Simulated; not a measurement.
This script for harmonic frequencies at the relaxed geometry of CH5BO2Si, SMILES B[SiH](O)C=O with the program's Python interface holds a mistake.

The script, `freq_ch5bo2si.py`:
```python
"""Vibrations and zero-point energy of CH5BO2Si."""

import itertools

import dft as az
from ase import Atoms
from ase.data import atomic_numbers, covalent_radii
import numpy as np

atoms = Atoms(["B", "Si", "O", "C", "O", "H", "H", "H", "H", "H"], positions=[
    (-1.5618, 0.2208, 0.1906),
    (0.1968, -0.4312, 0.1059),
    (0.9364, -0.1936, 1.6098),
    (1.2209, 0.467, -1.2066),
    (1.3166, 1.6547, -1.1449),
    (-2.0154, 0.7715, 1.1728),
    (-2.2775, 0.2043, -0.7706),
    (0.1978, -1.8469, -0.2157),
    (0.5115, -0.8031, 2.2798),
    (1.5578, -0.0948, -2.0182),
])
molecule = az.Crystal.molecule_from_ase(atoms)

setup = molecule.calculation()
setup = setup.basis(gaussian="def2-SVPX")
setup = setup.functional("pbe0")
symbols = [site.symbol for site in molecule.cartesian_sites]
start = np.array([site.position_ang for site in molecule.cartesian_sites], dtype=float)
r = setup.relax(force_tolerance=0.003, max_steps=30).run().report
end = np.array(r["positions_ang"])

# pairs closer than 1.2 times the sum of covalent radii, before or after
radius = [covalent_radii[atomic_numbers[s]] for s in symbols]
span = lambda where, i, j: np.linalg.norm(where[i] - where[j])
bonded = [(i, j) for i, j in itertools.combinations(range(len(symbols)), 2) if min(span(start, i, j), span(end, i, j)) < 1.2 * (radius[i] + radius[j])]
print("pair        before    after (A)")
for i, j in bonded:
    print(f"{symbols[i]}{i}-{symbols[j]}{j}".ljust(10), f"{span(start, i, j):8.4f} {span(end, i, j):8.4f}")

# frequencies need a stationary point, so they are taken at the relaxed geometry
minimum = az.Crystal.molecule()
for symbol, place in zip(symbols, end):
    minimum = minimum.atom(symbol, place.tolist())
vibrating = minimum.calculation()
vibrating = vibrating.basis(gaussian="def2-SVPX")
vibrating = vibrating.functional("pbe0")
vibrating = vibrating.phonons(temperatures=(200, 600, 100))
vib = vibrating.run().report["vibrations"]
sums = vib["harmonic_sums"]
modes = [m["omega_inv_cm"] for m in sums["modes_at_gamma"] if m["rigid_motion"] == "no"]
for number, w in enumerate(modes, start=1):
    print(f"mode {number:2d} {w:9.1f} 1/cm {w / 8065.544 * 1000:8.2f} meV")
print("imaginary modes:", sum(w < 0 for w in modes), " zero-point energy:", round(sums["zero_point_energy_ev"], 4), "eV")
print("T (K)   F_vib (eV)   S_vib (meV/K)   C_vib (meV/K)")
for row in zip(sums["temperatures_k"], sums["vibrational_free_energy_ev"], vib["entropy_ev_per_k"], vib["heat_capacity_ev_per_k"]):
    print(f"{row[0]:6.1f} {row[1]:11.4f} {1000 * row[2]:13.4f} {1000 * row[3]:15.4f}")
```

```console
$ python freq_ch5bo2si.py
Traceback (most recent call last):
  File "freq_ch5bo2si.py", line 29, in <module>
    r = setup.relax(force_tolerance=0.003, max_steps=30).run().report
        ~~~~~~~~~~~~~~~~~~~~~~~~~~~~~~~~~~~~~~~~~~~~~~~~~~~~^^
  ...
dft.GaussianBasisError: pseudopotentials/gaussian/def2-svpx.bse can't be read: No such file or directory (os error 2)
$ echo $?
1
```
(Library frames cut from the traceback.)

What is wrong, and how is it mended?

The fault: the library has no basis set of that name. The cap on steps that the faulty run carried goes too. The correction:

```diff
--- before
+++ after
@@ -24,3 +24,3 @@
 setup = molecule.calculation()
-setup = setup.basis(gaussian="def2-SVPX")
+setup = setup.basis(gaussian="def2-SVP")
 setup = setup.functional("pbe0")
@@ -28,3 +28,3 @@
 start = np.array([site.position_ang for site in molecule.cartesian_sites], dtype=float)
-r = setup.relax(force_tolerance=0.003, max_steps=30).run().report
+r = setup.relax(force_tolerance=0.003).run().report
 end = np.array(r["positions_ang"])
@@ -44,3 +44,3 @@
 vibrating = minimum.calculation()
-vibrating = vibrating.basis(gaussian="def2-SVPX")
+vibrating = vibrating.basis(gaussian="def2-SVP")
 vibrating = vibrating.functional("pbe0")
```

With that change:

Running `python freq_ch5bo2si.py` prints:
```text
pair        before    after (A)
B0-Si1       1.8775   2.0012
B0-H5        1.2140   1.2066
B0-H6        1.1985   1.2102
Si1-O2       1.6927   1.6639
Si1-C3       1.8916   1.9425
Si1-H7       1.4518   1.5035
O2-H8        1.0005   0.9706
C3-O4        1.1931   1.2098
C3-H9        1.0430   1.1228
mode  1      87.4 1/cm    10.84 meV
mode  2     160.9 1/cm    19.95 meV
mode  3     170.9 1/cm    21.19 meV
mode  4     200.9 1/cm    24.91 meV
mode  5     245.8 1/cm    30.47 meV
mode  6     413.9 1/cm    51.32 meV
mode  7     450.0 1/cm    55.79 meV
mode  8     569.6 1/cm    70.62 meV
mode  9     587.8 1/cm    72.88 meV
mode 10     621.9 1/cm    77.11 meV
mode 11     680.9 1/cm    84.42 meV
mode 12     806.9 1/cm   100.05 meV
mode 13     901.4 1/cm   111.76 meV
mode 14     910.8 1/cm   112.92 meV
mode 15     916.9 1/cm   113.68 meV
mode 16     966.1 1/cm   119.79 meV
mode 17    1145.4 1/cm   142.01 meV
mode 18    1368.3 1/cm   169.65 meV
mode 19    1799.6 1/cm   223.12 meV
mode 20    2173.3 1/cm   269.46 meV
mode 21    2585.4 1/cm   320.55 meV
mode 22    2690.7 1/cm   333.61 meV
mode 23    2892.6 1/cm   358.64 meV
mode 24    3785.9 1/cm   469.40 meV
imaginary modes: 0  zero-point energy: 1.6821 eV
T (K)   F_vib (eV)   S_vib (meV/K)   C_vib (meV/K)
 200.0      1.6460        0.4503          0.5723
 300.0      1.5868        0.7329          0.8305
 400.0      1.4999        1.0007          1.0319
 500.0      1.3873        1.2481          1.1844
 600.0      1.2510        1.4750          1.3039
```

The frequencies are harmonic and unscaled, in a modest basis. The result belongs to the one conformer reached from this start, and soft torsions count as harmonic oscillators. Timing: 6.1 min on 1 thread of Arm Neoverse V1 (shared host), peak memory 0.28 GiB.
